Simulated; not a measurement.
# Te: structure types compared, part 4 of 4

Which of 2 starting structures gives the lowest energy for Te? Each is relaxed alike.

DFT PBE, scalar-relativistic, plane waves, PAW. The steps go on from the part before.

## Step 8: Relaxing cell and atoms (candidate B)


Input file input.yaml:

```yaml
crystal:
  lattice:
    - [4.9230947309, 0.0, 0.0]
    - [-2.4615473654, 4.2635251022, 0.0]
    - [0.0, 0.0, 9.0518857039]
  atoms:
    - { symbol: Te, position: [0.0, 0.0, 0.9571628677] }
    - { symbol: Te, position: [0.0, 0.0, 0.4571628677] }
    - { symbol: Te, position: [0.3333333333, 0.6666666667, 0.0478371323] }
    - { symbol: Te, position: [0.6666666667, 0.3333333333, 0.5478371323] }
basis:
  ecutwfc: 420
kpoints:
  mp_grid: { grid: [12, 12, 6] }
hamiltonian:
  xc: pbe
scf:
  occupations: { method: gaussian, width: 0.1 }
output:
  forces: true
  stress: true
  eigenvalues: true
relax:
  adjacent_minimum: "off"
  f_tol: 0.01
  max_steps: 80
  cell: { stress_tol: 0.05 }
```

The program printed:

```text
Warning: RAYON_NUM_THREADS=1 ignored (pool sized by the plan → 1); use --threads N
Engine: dft, x86_64-unknown-linux-gnu
Pseudopotentials: kind: paw
Pseudopotential: Te, paw, valence charge 16, recommended cutoff 420 eV (normal), Te.paw
Functional definition: PBE
  parameter kappa = 0.804
  parameter beta = 0.06672455060314922
  exchange = pbe_x(kappa = kappa, mu = beta*pi^2/3)
  correlation = pbe_c(beta = beta)
Crystal: 4 atoms, lattice volume = 189.997 Å³
Basis set: ecut = 420 eV, 3709 PW (Γ), exchange–correlation on 72×72×128 points (8 copies of the dense FFT grid, shifted against one another)
Bands: 39, of which v1, the nominal top of the filled ones, is band 32 counted from 1 (31 counted from 0)
Symmetry: 12 space group operations
Space group: P63mc (ITA 186), of the structure as read, at distance tolerance 5.7e-5 Å
k-points: 76 of 864 (time reversal used)
Non-local potential: Te, projectors of the file, l = 0: 2, l = 1: 2, l = 2: 2, l = 3: 2
PAW form: soft (Blöchl's): semilocal exchange-correlation on the pseudo side does not see the compensation charge
PAW one-centre angular grid: Te, 590 points (default); XC on 64 Gauss nodes
Initial density: superposition of atomic densities (neutral atoms: chi_scale 0, normalization atom), corrected by the library's trained network
Initial wavefunctions: pseudopotential atomic-orbital guess
Functional: x = pbe(κ = 0.804, μ = 0.2195149727645171), c = pbe(β = 0.06672455060314922)
SCF iter   1: F=—  HF=-27918.749190 eV  |F-HF|=—  |Δ(HF+E_count)|=         —  Δρ=1.84e-3  dr2=1.45e-2  ethr=1.77e-3  ⟨swp⟩=8.4  Hψ=12979  notcnv=0
preconditioner: auto → LDOS  [metal: Δε(μ)=0.043 eV  Ē_g=8.345 eV  σ=0.100 eV  W_gap=0.24  n_scr=36 (ndim 8)  ℏωp=13.2 eV  f_vac=0.188  D(μ)=1.01/eV (n_scr^D=2)  β→1.0]
SCF iter   2: F=—  HF=-27918.750227 eV  |F-HF|=—  |Δ(HF+E_count)|=   1.04e-3  Δρ=1.35e-3  dr2=3.33e-3  ethr=2.27e-5  ⟨swp⟩=2.1  Hψ=6224  notcnv=0  defer=138
SCF iter   3: F=—  HF=-27918.748956 eV  |F-HF|=—  |Δ(HF+E_count)|=   1.27e-3  Δρ=2.59e-4  dr2=1.97e-4  ethr=5.20e-6  ⟨swp⟩=2.0  Hψ=5240  notcnv=0  defer=138
SCF iter   4: F=—  HF=-27918.748992 eV  |F-HF|=—  |Δ(HF+E_count)|=   3.63e-5  Δρ=1.67e-4  dr2=7.19e-5  ethr=3.07e-7  ⟨swp⟩=2.0  Hψ=5255  notcnv=0  defer=138
SCF iter   5: F=—  HF=-27918.748961 eV  |F-HF|=—  |Δ(HF+E_count)|=   3.10e-5  Δρ=2.32e-5  dr2=1.10e-6  ethr=1.12e-7  ⟨swp⟩=2.0  Hψ=4940  notcnv=0  defer=138
SCF iter   6: F=—  HF=-27918.748962 eV  |F-HF|=—  |Δ(HF+E_count)|=   3.59e-7  Δρ=9.93e-6  dr2=2.31e-7  ethr=1.72e-9  ⟨swp⟩=2.0  Hψ=5267  notcnv=0  defer=138
SCF iter   7: F=-27918.748962 eV  HF=-27918.748962 eV  |F-HF|=3.75e-9  |Δ(HF+E_count)|=   3.43e-8  Δρ=2.35e-6  dr2=9.68e-9  ethr=1.56e-10  ⟨swp⟩=10.4  Hψ=13660  notcnv=0
SCF 1 converged in 7 iterations: F = -27918.748962 eV  dr2 = 9.68e-9
relax step   1: F+E_penalty+E_count = -27918.74896163 eV  Δ(F+E_penalty+E_count) = +0.000e0 eV  max|allowed force component| = 1.287e-1 eV/Å  Δτ_max = 0.0000 Å  P = +0.160 GPa  Ω = 189.997 Å³  (7 SCF iters, dr2 threshold 1.00e-7 eV, accepted)
Crystal: 4 atoms, lattice volume = 194.767 Å³
Basis set: ecut = 420 eV, 3841 PW (Γ), exchange–correlation on 72×72×128 points (8 copies of the dense FFT grid, shifted against one another)
Initial density: handed on by an earlier stage of this run
Initial wavefunctions: those handed on with the density
iter 1 solved again at ethr=5.48e-5 eV; its pass at ethr=3.10e-3 eV (dr2=3.51e-2 eV) is discarded
SCF iter   1: F=—  HF=-27918.742216 eV  |F-HF|=—  |Δ(HF+E_count)|=         —  Δρ=3.45e-3  dr2=3.59e-2  ethr=5.48e-5  ⟨swp⟩=1.0  Hψ=14412  notcnv=0
preconditioner: auto → LDOS  [metal: Δε(μ)=0.036 eV  Ē_g=8.329 eV  σ=0.100 eV  W_gap=0.20  n_scr=36 (ndim 8)  ℏωp=13.0 eV  f_vac=0.213  D(μ)=1.05/eV (n_scr^D=2)  β→1.0]
SCF iter   2: F=—  HF=-27918.741329 eV  |F-HF|=—  |Δ(HF+E_count)|=   8.87e-4  Δρ=3.58e-3  dr2=2.83e-2  ethr=5.48e-5  ⟨swp⟩=2.2  Hψ=5946  notcnv=0
SCF iter   3: F=—  HF=-27918.729673 eV  |F-HF|=—  |Δ(HF+E_count)|=   1.17e-2  Δρ=2.91e-4  dr2=1.72e-4  ethr=4.42e-5  ⟨swp⟩=2.0  Hψ=5688  notcnv=0
SCF iter   4: F=—  HF=-27918.729716 eV  |F-HF|=—  |Δ(HF+E_count)|=   4.32e-5  Δρ=4.56e-5  dr2=3.01e-6  ethr=2.69e-7  ⟨swp⟩=2.0  Hψ=5423  notcnv=0
SCF iter   5: F=-27918.729719 eV  HF=-27918.729719 eV  |F-HF|=1.84e-8  |Δ(HF+E_count)|=   2.76e-6  Δρ=1.10e-5  dr2=2.82e-7  ethr=6.25e-10  ⟨swp⟩=9.3  Hψ=14780  notcnv=0
SCF 2 converged in 5 iterations: F = -27918.729719 eV  dr2 = 2.82e-7
relax step   2: F+E_penalty+E_count = -27918.72971853 eV  Δ(F+E_penalty+E_count) = +1.924e-2 eV  max|allowed force component| = 2.711e-1 eV/Å  Δτ_max = 0.0765 Å  P = +0.084 GPa  Ω = 194.767 Å³  energy of the carried Pulay correction = -5.083e-4 eV  (5 SCF iters, dr2 threshold 4.00e-7 eV, rejected (line search))
Crystal: 4 atoms, lattice volume = 192.337 Å³
Basis set: ecut = 420 eV, 3793 PW (Γ), exchange–correlation on 72×72×128 points (8 copies of the dense FFT grid, shifted against one another)
iter 1 solved again at ethr=2.10e-5 eV; its pass at ethr=3.10e-3 eV (dr2=1.34e-2 eV) is discarded
SCF iter   1: F=—  HF=-27918.763638 eV  |F-HF|=—  |Δ(HF+E_count)|=         —  Δρ=2.22e-3  dr2=1.39e-2  ethr=2.10e-5  ⟨swp⟩=1.2  Hψ=14355  notcnv=0
preconditioner: auto → LDOS  [metal: Δε(μ)=0.040 eV  Ē_g=8.328 eV  σ=0.100 eV  W_gap=0.22  n_scr=36 (ndim 8)  ℏωp=13.1 eV  f_vac=0.201  D(μ)=0.86/eV (n_scr^D=2)  β→1.0]
SCF iter   2: F=—  HF=-27918.763514 eV  |F-HF|=—  |Δ(HF+E_count)|=   1.25e-4  Δρ=2.30e-3  dr2=1.14e-2  ethr=2.10e-5  ⟨swp⟩=2.0  Hψ=5788  notcnv=0
SCF iter   3: F=—  HF=-27918.758718 eV  |F-HF|=—  |Δ(HF+E_count)|=   4.80e-3  Δρ=1.78e-4  dr2=6.15e-5  ethr=1.78e-5  ⟨swp⟩=2.0  Hψ=5404  notcnv=0
SCF iter   4: F=—  HF=-27918.758728 eV  |F-HF|=—  |Δ(HF+E_count)|=   9.70e-6  Δρ=2.63e-5  dr2=1.09e-6  ethr=9.61e-8  ⟨swp⟩=2.0  Hψ=5438  notcnv=0
SCF iter   5: F=—  HF=-27918.758730 eV  |F-HF|=—  |Δ(HF+E_count)|=   1.94e-6  Δρ=9.38e-6  dr2=1.95e-7  ethr=1.71e-9  ⟨swp⟩=2.0  Hψ=5426  notcnv=0
SCF iter   6: F=—  HF=-27918.758730 eV  |F-HF|=—  |Δ(HF+E_count)|=   8.04e-9  Δρ=2.89e-6  dr2=1.65e-8  ethr=3.05e-10  ⟨swp⟩=2.0  Hψ=5407  notcnv=0
SCF iter   7: F=—  HF=-27918.758730 eV  |F-HF|=—  |Δ(HF+E_count)|=   5.38e-9  Δρ=6.00e-7  dr2=4.69e-10  ethr=2.57e-11  ⟨swp⟩=2.0  Hψ=4815  notcnv=0
SCF iter   8: F=-27918.758730 eV  HF=-27918.758730 eV  |F-HF|=2.18e-11  |Δ(HF+E_count)|=  7.75e-10  Δρ=1.01e-7  dr2=1.31e-11  ethr=1.00e-12  ⟨swp⟩=6.7  Hψ=11718  notcnv=0
SCF 3 converged in 8 iterations: F = -27918.758730 eV  dr2 = 1.31e-11
relax step   3: F+E_penalty+E_count = -27918.75872952 eV  Δ(F+E_penalty+E_count) = -9.768e-3 eV  max|allowed force component| = 2.274e-3 eV/Å  Δτ_max = 0.0269 Å  P = -0.020 GPa  Ω = 192.337 Å³  energy of the carried Pulay correction = -2.510e-4 eV  (8 SCF iters, accepted)
Initial wavefunctions: pseudopotential atomic-orbital guess (no wavefunctions were taken with the density)
iter 1 solved again at ethr=7.12e-7 eV; its pass at ethr=3.10e-3 eV (dr2=4.55e-4 eV) is discarded
SCF iter   1: F=—  HF=-27918.756220 eV  |F-HF|=—  |Δ(HF+E_count)|=         —  Δρ=1.38e-4  dr2=1.03e-6  ethr=7.12e-7  ⟨swp⟩=3.0  Hψ=19712  notcnv=0
eigensolver tolerance schedule: the retry pair's looser diagonalisation over-reported the residual by 443.19 of it (diagonalisation noise at 0.11 of the residual, at the tolerance the schedule requests for it); recorded, not acted on — ethr = c·dr2/N_el stays at c = 1.0e-1
preconditioner: auto → LDOS  [metal: Δε(μ)=0.041 eV  Ē_g=8.326 eV  σ=0.100 eV  W_gap=0.23  n_scr=36 (ndim 8)  ℏωp=13.1 eV  f_vac=0.200  D(μ)=0.84/eV (n_scr^D=2)  β→1.0]
SCF iter   2: F=—  HF=-27918.758999 eV  |F-HF|=—  |Δ(HF+E_count)|=   2.78e-3  Δρ=7.72e-6  dr2=2.84e-7  ethr=1.60e-9  ⟨swp⟩=3.9  Hψ=6504  notcnv=0
SCF iter   3: F=—  HF=-27918.758998 eV  |F-HF|=—  |Δ(HF+E_count)|=   1.08e-6  Δρ=3.52e-6  dr2=1.49e-8  ethr=4.44e-10  ⟨swp⟩=2.0  Hψ=3892  notcnv=0
SCF iter   4: F=—  HF=-27918.758999 eV  |F-HF|=—  |Δ(HF+E_count)|=   1.23e-6  Δρ=1.55e-6  dr2=6.40e-9  ethr=2.32e-11  ⟨swp⟩=2.0  Hψ=5430  notcnv=0
SCF iter   5: F=—  HF=-27918.758999 eV  |F-HF|=—  |Δ(HF+E_count)|=   2.21e-9  Δρ=2.48e-7  dr2=1.37e-10  ethr=1.00e-11  ⟨swp⟩=2.0  Hψ=5376  notcnv=0
SCF iter   6: F=-27918.758999 eV  HF=-27918.758999 eV  |F-HF|=5.09e-11  |Δ(HF+E_count)|=  1.67e-10  Δρ=7.57e-8  dr2=1.39e-11  ethr=1.00e-12  ⟨swp⟩=6.9  Hψ=11690  notcnv=0
SCF 4 converged in 6 iterations: F = -27918.758999 eV  dr2 = 1.39e-11
relax step   4: F+E_penalty+E_count = -27918.75899938 eV  Δ(F+E_penalty+E_count) = -2.699e-4 eV  max|allowed force component| = 2.250e-3 eV/Å  Δτ_max = 0.0000 Å  P = -0.021 GPa  Ω = 192.337 Å³  stress off target by 3.35e-2 GPa  SCF on the basis re-selected at this cell (its energy is not comparable with the rows above)  (6 SCF iters)
basis re-selected at this cell: Δ(F+E_penalty+E_count) = -2.699e-4 eV, ΔP = -0.001 GPa vs the last step (what re-selecting the basis moved, of the pressure what is left beyond the Pulay correction that the steps carried, after the strain that the cell walked since its last selection, with what the two solves' SCF thresholds leave and, on support functions, any second-order correction that the steps lacked; it is no measure of the basis error at this ecutwfc). This SCF's stress stands 3.35e-2 GPa from its target on what of the cell is left free (relax.cell.stress_tol is 5.00e-2 GPa) and its largest allowed force component is 2.25e-3 eV/Å (relax.f_tol is 1.00e-2 eV/Å): within both
SCF converged after 6 iterations
Free energy (F): -27918.758999 eV
Harris-Foulkes:  -27918.758999 eV  (|F-HF|=5.09e-11)
Internal energy: -27918.754794 eV  (E = F + TS)
E sigma→0 (E₀):  -27918.756897 eV
Entropy (-TS):   -0.004206 eV (-1.051 meV/atom)
Fermi energy:    4.892188 eV
--- Per-component energies (eV) ---
  E_band       = -1309.626908
  E_kinetic    = 717.342249
  E_local      = -6829.582963  (includes V_loc(G=0)·N_el)
  E_nonlocal   = -1241.888812
  E_hartree    = 3986.523584
  E_xc         = -493.858275
  E_vxc        = -411.585981  (∫ρ·V_xc dr)
  E_paw        = -18647.429932  (= ΣΔE_a)
  E_vpaw       = -1516.957697  (= ΣTr[D̂ρ^β])
  E_aug_tail   = -0.000718  (compensation charges beyond the density's cutoff)
  E_ewald      = -5409.859927
  E_smearing   = -0.004206  (= −TS)
  E_closure    = 0.000000  (closes the sum)
  Σ components = -27918.758999   (vs F -27918.758999, Δ=0.00e0)
--- Forces (eV/Å), atoms counted from 1 ---
  atom   1  Te    -0.00000000    -0.00000000    -0.00224950
  atom   2  Te     0.00000000     0.00000000    -0.00224950
  atom   3  Te     0.00000000     0.00000000     0.00225075
  atom   4  Te    -0.00000000    -0.00000000     0.00225075
  max |Σ_I F_I| component: 2.49e-6 eV/Å
--- Stress (GPa, compression-positive) ---
       -0.033454      -0.000000       0.000000
       -0.000000      -0.033454       0.000000
        0.000000       0.000000       0.004338
  P = ⅓ Tr σ = -0.0209 GPa (-0.209 kbar)
--- Band table (eV; the first three rows and the last of 76) ---
  k-point 0: bands = ["-32.5339", "-32.5339", "-32.5339", "-32.5339", "-32.4865", "-32.4865", "-32.4865", "-32.4865", "-32.3213", "-32.3213", "-32.3212", "-32.3212", "-32.2915", "-32.2915", "-32.2914", "-32.2914", "-32.2661", "-32.2660", "-32.2247", "-32.2243", "-8.0899", "-7.9489", "-3.9426", "-3.8403", "1.1446", "1.1446", "1.2336", "1.2336", "1.6107", "2.9533", "4.4683", "4.7506", "4.8040", "4.8040", "4.9624", "4.9624", "8.8045", "10.1688", "10.8405"]
  k-point 1: bands = ["-32.5339", "-32.5339", "-32.5339", "-32.5339", "-32.4865", "-32.4865", "-32.4865", "-32.4865", "-32.3213", "-32.3213", "-32.3212", "-32.3212", "-32.2915", "-32.2915", "-32.2914", "-32.2914", "-32.2660", "-32.2660", "-32.2247", "-32.2243", "-8.0809", "-7.9588", "-3.9347", "-3.8462", "1.1504", "1.1504", "1.2276", "1.2276", "1.6706", "2.7994", "4.5571", "4.7613", "4.8133", "4.8133", "4.9504", "4.9504", "8.9141", "10.1643", "10.9161"]
  k-point 2: bands = ["-32.5339", "-32.5339", "-32.5339", "-32.5339", "-32.4865", "-32.4865", "-32.4865", "-32.4865", "-32.3212", "-32.3212", "-32.3212", "-32.3212", "-32.2915", "-32.2915", "-32.2915", "-32.2915", "-32.2660", "-32.2660", "-32.2246", "-32.2244", "-8.0560", "-7.9855", "-3.9140", "-3.8630", "1.1666", "1.1666", "1.2111", "1.2111", "1.8463", "2.4681", "4.7002", "4.7812", "4.8398", "4.8398", "4.9188", "4.9188", "9.2411", "10.0691", "11.1251"]
  k-point 75: bands = ["-32.5566", "-32.5566", "-32.5221", "-32.5221", "-32.4955", "-32.4955", "-32.4599", "-32.4599", "-32.3291", "-32.3291", "-32.3232", "-32.3232", "-32.3038", "-32.3038", "-32.2930", "-32.2930", "-32.2494", "-32.2494", "-32.2235", "-32.2235", "-6.4488", "-6.4488", "-6.4292", "-6.4292", "-0.1015", "-0.1015", "2.4001", "2.4001", "2.4218", "2.4218", "5.1163", "5.1163", "5.1489", "5.1489", "6.9357", "6.9357", "9.3875", "9.3875", "10.3731"]
--- Relaxed structure (3 steps of the walk, 2 accepted, 1 SCFs on fresh bases) ---
  F+E_penalty+E_count = -27918.75899938 eV   max|allowed force component| = 2.250e-3 eV/Å   (the final SCF, on the basis selected at the relaxed cell)
  cell:  # Å, volume = 192.3368 Å³
    - [4.958932814901483, -2.9077490613842335e-11, -3.6633880488370844e-20]
    - [-2.479466407425559, 4.294561793379498, -1.9188930875895052e-19]
    - [-6.73571639811205e-20, -4.462886683226385e-19, 9.031407034518232]
  atoms:
    - { symbol: Te, position: [-1.012086279841265e-19, -6.84944947659168e-31, 0.9601376671263652] }
    - { symbol: Te, position: [-1.0120862798412633e-19, -6.856009675464749e-31, 0.4601376671263654] }
    - { symbol: Te, position: [0.3333333333333333, 0.6666666666666667, 0.0448623328736346] }
    - { symbol: Te, position: [0.6666666666666667, 0.3333333333333333, 0.5448623328736345] }
```

It took 86 s on 1 thread of an x86-64 CPU, shared host; peak memory 0.73 GiB.

Step by step:

```csv
step,E - E(step 1) (eV/cell),largest force component (eV/Å),pressure (GPa),volume (Å³)
1,0.0000,0.1287,0.16,190.00
2,0.0192,0.2711,0.08,194.77
3,-0.0098,0.0023,-0.02,192.34
4,-0.0100,0.0023,-0.02,192.34
```

Step 1 is the start. Step 4 repeats the geometry before it on a plane-wave basis chosen anew for that cell, so its energy need not be comparable with the rows above. The walk judges its steps with a correction for the finite basis (Pulay term) that this column leaves out, so accepted steps can climb here and lower ones be refused.

|  | before | after | change |
| --- | --- | --- | --- |
| a (Å) | 4.923 | 4.959 | +0.7 % |
| b (Å) | 4.923 | 4.959 | +0.7 % |
| c (Å) | 9.052 | 9.031 | -0.2 % |
| volume (Å³/atom) | 47.50 | 48.08 | +1.2 % |
| shortest distance (Å) | 2.958 | 2.964 | +0.2 % |
| space group (0.01 Å) | P6_3mc | P6_3mc | same |

The run keeps the 12 symmetry operations of the start, so it could not have lowered the symmetry.

## Step 9: Results

This closing draws on all 4 parts.

Rows marked E are candidates relaxed earlier by the same steps.

| candidate | start | space group at the end | atoms | volume (Å³/atom) | energy above the lowest (meV/atom) | gap on the mesh (eV) |
| --- | --- | --- | --- | --- | --- | --- |
| E1 | Ga type (C2/c, No. 15) | Cmcm | 2 | 38.50 | 0.0 | 0.00 |
| B | C type (P6_3mc, No. 186) | P6_3mc | 4 | 48.08 | 162.9 | 0.00 |
| A | Hg type (P6/mmm, No. 191) | P6/mmm | 3 | 29.18 | 231.0 | 0.00 |

In words: E1 (Cmcm) is lowest, 163 meV/atom under B. Other structures, not tried here, may lie lower. Spin-orbit coupling is left out for Te. Where a structure here is layered, its layers are held mostly by dispersion, which this level lacks, so their spacing and the stiffness across them are unreliable there.
